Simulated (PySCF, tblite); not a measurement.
# C3H3NS: metal-cation adducts, NMR shifts, part 2 of 4

tblite 0.8.0 and PySCF 2.14.0. Atoms count from 0. The steps go on from the part before.

### Step 10. Geometry optimisation with GFN2-xTB

This step treats C₃H₃AgNS+, `c1cnsc1.[Ag+]`.

Job settings and geometry (Å):

```
{"job": {"kind": "relax", "xc": "GFN2-xTB", "basis": "xTB"}, "charge": 1, "multiplicity": 1}
C     -0.381100    -0.631300    -0.098700
C      0.994000    -0.473500     0.080800
N      1.478700     0.734800     0.233200
S      0.198900     1.823900     0.095600
C     -0.997900     0.606200    -0.097000
H     -0.931800    -1.574900    -0.224600
H      1.715800    -1.306600     0.145000
H     -2.038400     0.859000    -0.234600
Ag    -0.009800     0.296800     2.077200
```

The log of the run:

```text
step      E/eV     max force
  0    -477.22801    2.181
  1    -477.36069    1.574
  2    -477.45012    1.210
  3    -477.54581    0.831
  4    -477.58305    0.717
  5    -477.61067    0.332
  6    -477.61844    0.216
  7    -477.62275    0.167
  8    -477.62552    0.149
  9    -477.62780    0.144
 10    -477.63041    0.187
 11    -477.63374    0.194
 12    -477.63717    0.173
 13    -477.64060    0.166
 14    -477.64454    0.204
 15    -477.64988    0.262
 16    -477.65739    0.291
 17    -477.66654    0.346
 18    -477.67680    0.368
 19    -477.68846    0.363
 20    -477.69991    0.402
 21    -477.70827    0.306
 22    -477.71369    0.216
 23    -477.71705    0.168
 24    -477.71992    0.189
 25    -477.72336    0.194
 26    -477.72668    0.202
 27    -477.72931    0.174
 28    -477.73082    0.108
 29    -477.73161    0.069
 30    -477.73191    0.034
 31    -477.73201    0.024
 32    -477.73208    0.021
 33    -477.73216    0.022
 34    -477.73220    0.019
 35    -477.73224    0.022
 36    -477.73230    0.025
 37    -477.73239    0.031
 38    -477.73249    0.036
 39    -477.73258    0.039
 40    -477.73269    0.039
 41    -477.73288    0.050
 42    -477.73321    0.074
 43    -477.73371    0.081
 44    -477.73432    0.062
 45    -477.73510    0.062
 46    -477.74200    0.173
 47    -477.73518    0.051
 48    -477.73474    0.039
 49    -477.72783    0.169
 50    -477.73480    0.028
 51    -477.73507    0.028
 52    -477.73005    0.094
 53    -477.73509    0.024
 54    -477.73571    0.029
 55    -477.73417    0.029
 56    -477.72292    0.184
 57    -477.73419    0.025
 58    -477.73457    0.018
 59    -477.73562    0.028
 60    -477.73197    0.061
 61    -477.73564    0.025
 62    -477.74006    0.102
 63    -477.73498    0.021
 64    -477.73454    0.021
 65    -477.73909    0.085
 66    -477.73455    0.021
 67    -477.73352    0.036
 68    -477.73521    0.018
 69    -477.73822    0.067
 70    -477.73471    0.018
 71    -477.73393    0.028
 72    -477.73563    0.023
 73    -477.74525    0.169
 74    -477.73561    0.034
 75    -477.73498    0.029
 76    -477.73358    0.037
 77    -477.73628    0.037
 78    -477.73309    0.047
 79    -477.73629    0.036
 80    -477.74805    0.210
 81    -477.73618    0.055
 82    -477.73504    0.047
 83    -477.73429    0.025
 84    -477.73806    0.090
 85    -477.73429    0.029
 86    -477.73122    0.079
 87    -477.73480    0.017
 88    -477.73524    0.018
 89    -477.73044    0.092
 90    -477.73524    0.018
 91    -477.73610    0.032
 92    -477.73447    0.018
 93    -477.72744    0.135
 94    -477.73477    0.016
 95    -477.73508    0.016
 96    -477.72962    0.101
 97    -477.73508    0.016
 98    -477.73562    0.024
 99    -477.73386    0.028
100    -477.73719    0.052
101    -477.73386    0.029
102    -477.72029    0.225
103    -477.73385    0.029
104    -477.73440    0.020
105    -477.73519    0.019
106    -477.74266    0.132
107    -477.73519    0.021
108    -477.73477    0.020
109    -477.72742    0.136
110    -477.73477    0.018
111    -477.73508    0.017
112    -477.72963    0.103
113    -477.73508    0.017
114    -477.73562    0.026
115    -477.73385    0.030
116    -477.73716    0.052
117    -477.73385    0.030
118    -477.72034    0.225
119    -477.73385    0.030
120    -477.73440    0.020
121    -477.73519    0.019
122    -477.74262    0.128
123    -477.73518    0.021
124    -477.73477    0.020
125    -477.72749    0.135
126    -477.73477    0.017
127    -477.73508    0.017
128    -477.72969    0.102
129    -477.73508    0.017
130    -477.73562    0.025
131    -477.73387    0.031
132    -477.73717    0.051
133    -477.73387    0.031
134    -477.72057    0.223
135    -477.73387    0.031
136    -477.73441    0.020
137    -477.73521    0.020
138    -477.74272    0.130
139    -477.73520    0.022
140    -477.73479    0.021
141    -477.72771    0.130
142    -477.73479    0.017
143    -477.73511    0.018
144    -477.72987    0.100
145    -477.73511    0.018
146    -477.73569    0.026
147    -477.73403    0.027
148    -477.73746    0.055
149    -477.73403    0.027
150    -477.72304    0.192
151    -477.73420    0.025
152    -477.73460    0.017
153    -477.73566    0.029
154    -477.73205    0.066
155    -477.73566    0.026
156    -477.74044    0.097
157    -477.73503    0.020
158    -477.73460    0.020
159    -477.73920    0.083
160    -477.73460    0.020
161    -477.73369    0.034
162    -477.73533    0.020
163    -477.74198    0.116
164    -477.73509    0.020
165    -477.73469    0.020
166    -477.72700    0.152
167    -477.73469    0.025
168    -477.73498    0.026
169    -477.74133    0.107
170    -477.73499    0.019
171    -477.73458    0.020
172    -477.73909    0.077
173    -477.73458    0.018
174    -477.73360    0.035
175    -477.73528    0.019
176    -477.73958    0.085
177    -477.73481    0.017
178    -477.73426    0.023
179    -477.73654    0.041
180    -477.73343    0.038
181    -477.71810    0.247
182    -477.73343    0.038
183    -477.73421    0.024
184    -477.73497    0.018
185    -477.73806    0.067
186    -477.73444    0.021
187    -477.73262    0.053
188    -477.73500    0.017
189    -477.73579    0.029
190    -477.73383    0.031
191    -477.73705    0.050
192    -477.73383    0.031
193    -477.72071    0.219
194    -477.73383    0.031
195    -477.73440    0.021
196    -477.73519    0.019
197    -477.74250    0.123
198    -477.73519    0.022
199    -477.73478    0.021
200    -477.72786    0.128
201    -477.73478    0.017
202    -477.73510    0.017
203    -477.73000    0.096
204    -477.73510    0.018
205    -477.73569    0.027
206    -477.73402    0.027
207    -477.73736    0.054
208    -477.73402    0.028
209    -477.72206    0.202
210    -477.73402    0.027
211    -477.73450    0.019
212    -477.73536    0.022
213    -477.73124    0.077
214    -477.73536    0.022
215    -477.73682    0.046
216    -477.73472    0.018
217    -477.73354    0.036
218    -477.73546    0.022
219    -477.74409    0.141
220    -477.73546    0.027
221    -477.73495    0.022
222    -477.73269    0.052
223    -477.73569    0.026
224    -477.74405    0.140
225    -477.73545    0.028
226    -477.73495    0.021
227    -477.73261    0.053
228    -477.73567    0.026
229    -477.74285    0.125
230    -477.73525    0.023
231    -477.73483    0.019
232    -477.72832    0.120
233    -477.73483    0.016
234    -477.73517    0.017
235    -477.73043    0.087
236    -477.73517    0.017
237    -477.73591    0.029
238    -477.73431    0.020
239    -477.72438    0.170
240    -477.73431    0.020
241    -477.73469    0.016
242    -477.73609    0.033
243    -477.73298    0.044
244    -477.73609    0.033
245    -477.74714    0.179
246    -477.73607    0.044
247    -477.73513    0.033
248    -477.73434    0.023
249    -477.73810    0.067
250    -477.73434    0.022
251    -477.73185    0.064
252    -477.73488    0.017
253    -477.73542    0.021
254    -477.73148    0.069
255    -477.73542    0.021
256    -477.73725    0.050
257    -477.73479    0.016
258    -477.73397    0.026
259    -477.73594    0.029
260    -477.73275    0.049
261    -477.73594    0.029
262    -477.74643    0.167
263    -477.73592    0.038
264    -477.73511    0.028
265    -477.73422    0.025
266    -477.73777    0.060
267    -477.73422    0.023
268    -477.73001    0.094
269    -477.73474    0.016
270    -477.73512    0.016
271    -477.73022    0.088
272    -477.73512    0.016
273    -477.73576    0.025
274    -477.73412    0.022
275    -477.72312    0.183
276    -477.73412    0.024
277    -477.73457    0.017
278    -477.73553    0.024
279    -477.73189    0.062
280    -477.73553    0.023
281    -477.73861    0.070
282    -477.73493    0.017
283    -477.73443    0.019
284    -477.73836    0.068
285    -477.73443    0.019
286    -477.73269    0.050
287    -477.73500    0.016
288    -477.73583    0.028
289    -477.73389    0.028
290    -477.73705    0.048
291    -477.73389    0.028
292    -477.72165    0.202
293    -477.73389    0.028
294    -477.73444    0.019
295    -477.73525    0.020
296    -477.74273    0.122
297    -477.73525    0.021
298    -477.73483    0.019
299    -477.72855    0.113
300    -477.73483    0.016
301    -477.73518    0.018
302    -477.73063    0.084
303    -477.73518    0.018
304    -477.73598    0.030
305    -477.73437    0.020
306    -477.72511    0.159
307    -477.73437    0.021
308    -477.73473    0.016
309    -477.73652    0.040
310    -477.73352    0.034
311    -477.71947    0.225
312    -477.73352    0.036
313    -477.73427    0.022
314    -477.73502    0.018
315    -477.74010    0.091
316    -477.73482    0.018
317    -477.73432    0.022
318    -477.73696    0.049
319    -477.73386    0.029
320    -477.72166    0.200
321    -477.73386    0.029
322    -477.73443    0.021
323    -477.73523    0.020
324    -477.74254    0.120
325    -477.73523    0.021
326    -477.73482    0.019
327    -477.72855    0.112
328    -477.73482    0.017
329    -477.73517    0.019
330    -477.73063    0.082
331    -477.73517    0.019
332    -477.73594    0.030
333    -477.73433    0.020
334    -477.72497    0.160
335    -477.73433    0.021
336    -477.73471    0.017
337    -477.73627    0.035
338    -477.73329    0.038
339    -477.73627    0.035
340    -477.74774    0.179
341    -477.73625    0.047
342    -477.73517    0.035
343    -477.73446    0.020
344    -477.73837    0.073
345    -477.73446    0.020
346    -477.73292    0.044
347    -477.73505    0.018
348    -477.73612    0.032
349    -477.73422    0.022
350    -477.72425    0.167
```

Along the way: (not every step is listed) (the energy doesn't fall at every step)

| step | energy from step 0 (eV) | largest force (eV/Å) |
| --- | --- | --- |
| 0 | 0.0000 | 2.1808 |
| 1 | -0.1327 | 1.5744 |
| 2 | -0.2221 | 1.2104 |
| 3 | -0.3178 | 0.8314 |
| 4 | -0.3550 | 0.7168 |
| 5 | -0.3827 | 0.3317 |
| 6 | -0.3904 | 0.2161 |
| 7 | -0.3947 | 0.1667 |
| 8 | -0.3975 | 0.1493 |
| 41 | -0.5049 | 0.0503 |
| 74 | -0.5076 | 0.0341 |
| 107 | -0.5072 | 0.0215 |
| 140 | -0.5068 | 0.0207 |
| 173 | -0.5066 | 0.0179 |
| 206 | -0.5060 | 0.0271 |
| 239 | -0.4964 | 0.1697 |
| 272 | -0.5071 | 0.0164 |
| 305 | -0.5064 | 0.0197 |
| 338 | -0.5053 | 0.0383 |
| 345 | -0.5065 | 0.0203 |
| 346 | -0.5049 | 0.0435 |
| 347 | -0.5070 | 0.0183 |
| 348 | -0.5081 | 0.0319 |
| 349 | -0.5062 | 0.0216 |
| 350 | -0.4962 | 0.1671 |

Distances of close pairs at the start and the end, largest changes first:

| bond | before (Å) | after (Å) | change (Å) |
| --- | --- | --- | --- |
| S3–Ag8 | 2.510 | 3.557 | +1.047 |
| N2–Ag8 | 2.410 | 3.060 | +0.650 |
| C4–Ag8 | 2.408 | 2.953 | +0.545 |
| C0–Ag8 | 2.395 | 2.291 | -0.104 |
| N2–S3 | 1.686 | 1.611 | -0.075 |
| C0–C1 | 1.396 | 1.452 | +0.056 |
| C1–Ag8 | 2.364 | 2.402 | +0.039 |
| C1–H6 | 1.104 | 1.087 | -0.017 |

The next job starts from the end point, and lists it.

The optimisation stopped before it met its thresholds, so this geometry is not quite a stationary point, and what follows inherits that.

### Step 11. Vibrational analysis with GFN2-xTB

Job settings and geometry (Å):

```
{"job": {"kind": "ir", "xc": "GFN2-xTB", "basis": "xTB"}, "charge": 1, "multiplicity": 1}
C     -0.428403    -0.537964     0.116630
C      1.012079    -0.380727     0.208448
N      1.439339     0.849295     0.011557
S      0.244940     1.876220    -0.326225
C     -0.987270     0.705291    -0.184439
H     -0.945008    -1.484766    -0.025282
H      1.741326    -1.187199     0.223495
H     -2.014888     0.921292    -0.418074
Ag    -0.033699    -0.427032     2.370547
```

The log of the run:

```text
mode    cm-1     km/mol
  1      60.0      0.06
  2      77.4      3.02
  3     229.2      1.19
  4     462.0      9.04
  5     577.0      6.47
  6     622.9     10.35
  7     751.1     55.89
  8     758.1     14.24
  9     785.5     10.28
 10     793.0     23.32
 11     849.6     47.75
 12     855.2     18.90
 13     979.8      1.45
 14    1020.4     11.54
 15    1136.1      6.19
 16    1237.9     11.35
 17    1316.1     10.79
 18    1399.9     32.85
 19    2969.2      5.35
 20    2984.3     10.62
 21    3124.0     18.35
ZPE 137.503  H(298)-E 156.054  G(298)-E 53.643 kJ/mol  S 343.49 J/(mol K)
```

Which atoms move in the most intense modes:

| cm⁻¹ | km/mol | atoms |
| --- | --- | --- |
| 751 | 55.9 | H7 46 %, H5 38 % |
| 758 | 14.2 | S3 26 %, C1 18 %, C4 18 %, C0 14 % |
| 793 | 23.3 | H6 71 %, C1 20 % |
| 850 | 47.8 | N2 27 %, C4 15 %, C0 12 % |
| 855 | 18.9 | N2 35 %, C4 30 %, S3 14 % |
| 1020 | 11.5 | H7 57 %, H5 25 % |
| 1400 | 32.9 | C1 47 %, N2 30 % |
| 3124 | 18.4 | H7 92 % |

### Step 12. Geometry optimisation at PBE0-D3(BJ)/def2-SVP

This step treats C₃H₃AgNS+, `c1cnsc1.[Ag+]`.

Settings changed since step 11:

```diff
@@ -1,2 +1,2 @@
-{"job": {"kind": "ir", "xc": "GFN2-xTB", "basis": "xTB"}, "charge": 1, "multiplicity": 1}
+{"job": {"xc": "PBE0", "basis": "def2-SVP", "d3": "d3bj", "grid": 1, "kind": "geom"}, "charge": 1, "multiplicity": 1}
 C     -0.428403    -0.537964     0.116630
```

The log of the run:

```text
step   0  E = -715.16006587  max force = 0.024345
step   1  E = -715.16384545  max force = 0.004877
step   2  E = -715.16449452  max force = 0.003139
step   3  E = -715.16483450  max force = 0.004279
step   4  E = -715.16495758  max force = 0.004123
step   5  E = -715.16501838  max force = 0.002369
step   6  E = -715.16504911  max force = 0.001141
step   7  E = -715.16504904  max force = 0.000718
step   8  E = -715.16505398  max force = 0.000205
optimisation converged
```

It took 1.8 min on 1 thread of Intel Xeon Platinum 8259CL at 2.50GHz, shared host; peak memory 0.52 GiB.

Relaxation path:

| step | energy from step 0 (eV) | largest force component (eV/Å) |
| --- | --- | --- |
| 0 | 0.0000 | 1.2519 |
| 1 | -0.1028 | 0.2508 |
| 2 | -0.1205 | 0.1614 |
| 3 | -0.1298 | 0.2200 |
| 4 | -0.1331 | 0.2120 |
| 5 | -0.1348 | 0.1218 |
| 6 | -0.1356 | 0.0587 |
| 7 | -0.1356 | 0.0369 |
| 8 | -0.1357 | 0.0105 |

Close pairs (by a distance rule), those that changed most:

| bond | before (Å) | after (Å) | change (Å) |
| --- | --- | --- | --- |
| C1–Ag8 | 2.402 | 2.931 | +0.529 |
| C4–Ag8 | 2.953 | 2.594 | -0.359 |
| N2–S3 | 1.611 | 1.652 | +0.041 |
| C4–H7 | 1.076 | 1.094 | +0.018 |
| C0–Ag8 | 2.291 | 2.305 | +0.014 |
| C0–C4 | 1.396 | 1.408 | +0.012 |
| C0–C1 | 1.452 | 1.443 | -0.009 |
| C1–N2 | 1.317 | 1.308 | -0.009 |

The next job starts from the end point, and lists it.

| at the end point | value |
| --- | --- |
| point group (found at 0.08 Å tolerance) | C1 |
| rotational constants (GHz, main isotopes) | 4.274, 1.105, 1.031 |

### Step 13. Single point (C3H3AgNS+): PBE0-D3(BJ)/def2-TZVP

Geometry: PBE0-D3(BJ)/def2-SVP.

Job settings and geometry (Å):

```
{"job": {"kind": "sp", "xc": "PBE0", "basis": "def2-TZVP", "d3": "d3bj", "grid": 2}, "charge": 1, "multiplicity": 1}
C     -0.277840    -0.565294     0.013162
C      1.144700    -0.342487     0.101182
N      1.528005     0.908167     0.090121
S      0.230469     1.920869    -0.055538
C     -0.933891     0.677241    -0.078747
H     -0.744847    -1.527495    -0.224621
H      1.900293    -1.132512     0.155589
H     -1.993376     0.859110    -0.280545
Ag    -0.850681    -0.475732     2.243750
```

The log of the run:

```text
coarse grid: 42600 points
cycle   1  E = -712.1944858708  dE = -6.305e+00  |g| = 3.822e+00  |ddm| = 8.855e+00
cycle   2  E = -668.6672340721  dE =  4.353e+01  |g| = 9.229e+00  |ddm| = 1.087e+02
cycle   3  E = -714.0950024234  dE = -4.543e+01  |g| = 1.648e+00  |ddm| = 1.082e+02
cycle   4  E = -714.7596844157  dE = -6.647e-01  |g| = 1.625e+00  |ddm| = 5.437e+00
cycle   5  E = -715.4084462054  dE = -6.488e-01  |g| = 6.145e-01  |ddm| = 1.692e+00
cycle   6  E = -715.4898148133  dE = -8.137e-02  |g| = 3.681e-01  |ddm| = 9.112e-01
cycle   7  E = -715.5310755693  dE = -4.126e-02  |g| = 1.084e-01  |ddm| = 5.174e-01
cycle   8  E = -715.5331825260  dE = -2.107e-03  |g| = 6.750e-02  |ddm| = 1.501e-01
cycle   9  E = -715.5341881537  dE = -1.006e-03  |g| = 1.258e-02  |ddm| = 5.397e-02
cycle  10  E = -715.5342240737  dE = -3.592e-05  |g| = 3.470e-03  |ddm| = 1.424e-02
cycle  11  E = -715.5342268783  dE = -2.805e-06  |g| = 1.250e-03  |ddm| = 5.122e-03
final grid: 86920 points
cycle  12  E = -715.5342248586  dE =  4.269e-07  |g| = 1.955e-03  |ddm| = 4.407e-03
cycle  13  E = -715.5342232804  dE =  1.578e-06  |g| = 3.280e-03  |ddm| = 4.113e-03
cycle  14  E = -715.5342257464  dE = -2.466e-06  |g| = 2.815e-04  |ddm| = 2.464e-03
cycle  15  E = -715.5342257638  dE = -1.740e-08  |g| = 6.315e-05  |ddm| = 2.625e-04
cycle  16  E = -715.5342257648  dE = -9.918e-10  |g| = 1.468e-05  |ddm| = 6.526e-05
converged SCF energy = -715.5342257648
```

Run time: 28 s. Hardware: 1 thread of Intel Xeon Platinum 8259CL at 2.50GHz, shared host; peak memory 0.73 GiB.

### Step 14. Optimising the geometry with GFN2-xTB

This step treats C₃H₃CaNS (+2), `c1cnsc1.[Ca+2]`.

Job settings and geometry (Å):

```
{"job": {"kind": "relax", "xc": "GFN2-xTB", "basis": "xTB"}, "charge": 2, "multiplicity": 1}
C     -0.381100    -0.631300    -0.098700
C      0.994000    -0.473500     0.080800
N      1.478700     0.734800     0.233200
S      0.198900     1.823900     0.095600
C     -0.997900     0.606200    -0.097000
H     -0.931800    -1.574900    -0.224600
H      1.715800    -1.306600     0.145000
H     -2.038400     0.859000    -0.234600
Ca     3.790700     1.852500     0.536700
```

The log of the run:

```text
step      E/eV     max force
  0    -367.98863    2.390
  1    -368.06218    0.882
  2    -368.10253    0.645
  3    -368.15830    0.647
  4    -368.17018    0.637
  5    -368.21911    0.643
  6    -368.24817    0.647
  7    -368.26907    0.385
  8    -368.27486    0.206
  9    -368.27760    0.185
 10    -368.28113    0.187
 11    -368.28287    0.127
 12    -368.28376    0.079
 13    -368.28445    0.090
 14    -368.28531    0.090
 15    -368.28596    0.067
 16    -368.28627    0.044
 17    -368.28643    0.043
 18    -368.28665    0.057
 19    -368.28711    0.076
 20    -368.28796    0.117
 21    -368.28906    0.134
 22    -368.28998    0.101
 23    -368.29051    0.045
 24    -368.29068    0.045
 25    -368.29082    0.037
 26    -368.29093    0.025
 27    -368.29099    0.020
 28    -368.29103    0.021
 29    -368.29109    0.027
 30    -368.29119    0.032
 31    -368.29134    0.038
 32    -368.29154    0.049
 33    -368.29177    0.041
 34    -368.29198    0.039
 35    -368.29216    0.044
 36    -368.29238    0.059
 37    -368.29271    0.080
 38    -368.29318    0.079
 39    -368.29369    0.077
 40    -368.29413    0.062
 41    -368.29443    0.060
 42    -368.29461    0.055
 43    -368.29479    0.043
 44    -368.29498    0.042
 45    -368.29522    0.050
 46    -368.29549    0.059
 47    -368.29570    0.039
 48    -368.29578    0.020
 49    -368.29580    0.013
 50    -368.29582    0.012
 51    -368.29583    0.010
```

Step by step: (not every step is listed)

| step | energy from step 0 (eV) | largest force (eV/Å) |
| --- | --- | --- |
| 0 | 0.0000 | 2.3903 |
| 1 | -0.0736 | 0.8816 |
| 2 | -0.1139 | 0.6453 |
| 3 | -0.1697 | 0.6470 |
| 4 | -0.1816 | 0.6367 |
| 5 | -0.2305 | 0.6431 |
| 6 | -0.2595 | 0.6470 |
| 7 | -0.2804 | 0.3853 |
| 8 | -0.2862 | 0.2058 |
| 11 | -0.2942 | 0.1270 |
| 14 | -0.2967 | 0.0904 |
| 17 | -0.2978 | 0.0435 |
| 20 | -0.2993 | 0.1170 |
| 23 | -0.3019 | 0.0447 |
| 26 | -0.3023 | 0.0254 |
| 29 | -0.3025 | 0.0274 |
| 32 | -0.3029 | 0.0494 |
| 35 | -0.3035 | 0.0437 |
| 38 | -0.3046 | 0.0793 |
| 41 | -0.3058 | 0.0601 |
| 44 | -0.3064 | 0.0422 |
| 46 | -0.3069 | 0.0588 |
| 47 | -0.3071 | 0.0391 |
| 48 | -0.3071 | 0.0203 |
| 49 | -0.3072 | 0.0133 |
| 50 | -0.3072 | 0.0124 |
| 51 | -0.3072 | 0.0100 |

Close pairs (by a distance rule), those that changed most:

| bond | before (Å) | after (Å) | change (Å) |
| --- | --- | --- | --- |
| N2–Ca8 | 2.586 | 2.261 | -0.325 |
| S3–Ca8 | 3.619 | 3.351 | -0.268 |
| S3–C4 | 1.718 | 1.679 | -0.039 |
| N2–S3 | 1.686 | 1.708 | +0.022 |
| C1–N2 | 1.311 | 1.330 | +0.019 |
| C0–H5 | 1.100 | 1.084 | -0.015 |
| C1–H6 | 1.104 | 1.098 | -0.006 |
| C0–C4 | 1.383 | 1.385 | +0.002 |

The final coordinates are the input of the step that follows.

### Step 15. Infrared spectrum with GFN2-xTB

Job settings and geometry (Å):

```
{"job": {"kind": "ir", "xc": "GFN2-xTB", "basis": "xTB"}, "charge": 2, "multiplicity": 1}
C     -0.312837    -0.578846    -0.145192
C      1.049952    -0.488966     0.145295
N      1.436726     0.757180     0.403236
S      0.157155     1.878038     0.247167
C     -0.933316     0.659282    -0.135183
H     -0.832476    -1.522077    -0.272806
H      1.744700    -1.335800     0.227845
H     -1.982198     0.851590    -0.312275
Ca     3.501205     1.669649     0.278137
```

The log of the run:

```text
mode    cm-1     km/mol
  1      41.3     17.40
  2     103.5     12.70
  3     160.2      0.83
  4     413.9     23.29
  5     508.8     19.96
  6     591.0     10.28
  7     659.8     51.94
  8     749.1    133.47
  9     782.5     24.54
 10     813.7      3.13
 11     836.3     30.25
 12     861.2     44.18
 13    1032.7      1.70
 14    1043.9      7.70
 15    1116.1      2.18
 16    1234.9     43.21
 17    1329.2     62.12
 18    1398.9     44.64
 19    2853.4     97.67
 20    3024.8    253.12
 21    3073.5    160.74
ZPE 135.351  H(298)-E 154.503  G(298)-E 52.736 kJ/mol  S 341.33 J/(mol K)
```

Which atoms move in the most intense modes:

| cm⁻¹ | km/mol | atoms |
| --- | --- | --- |
| 660 | 51.9 | N2 48 %, S3 20 %, C0 13 % |
| 749 | 133.5 | H6 33 %, H5 26 %, H7 20 % |
| 861 | 44.2 | C4 50 %, S3 19 %, H7 17 % |
| 1329 | 62.1 | C1 41 %, C0 39 % |
| 1399 | 44.6 | C0 37 %, C4 24 %, C1 20 %, N2 12 % |
| 2853 | 97.7 | H6 92 % |
| 3025 | 253.1 | H5 89 % |
| 3074 | 160.7 | H7 89 % |

(Continued in part 3 of 4.)
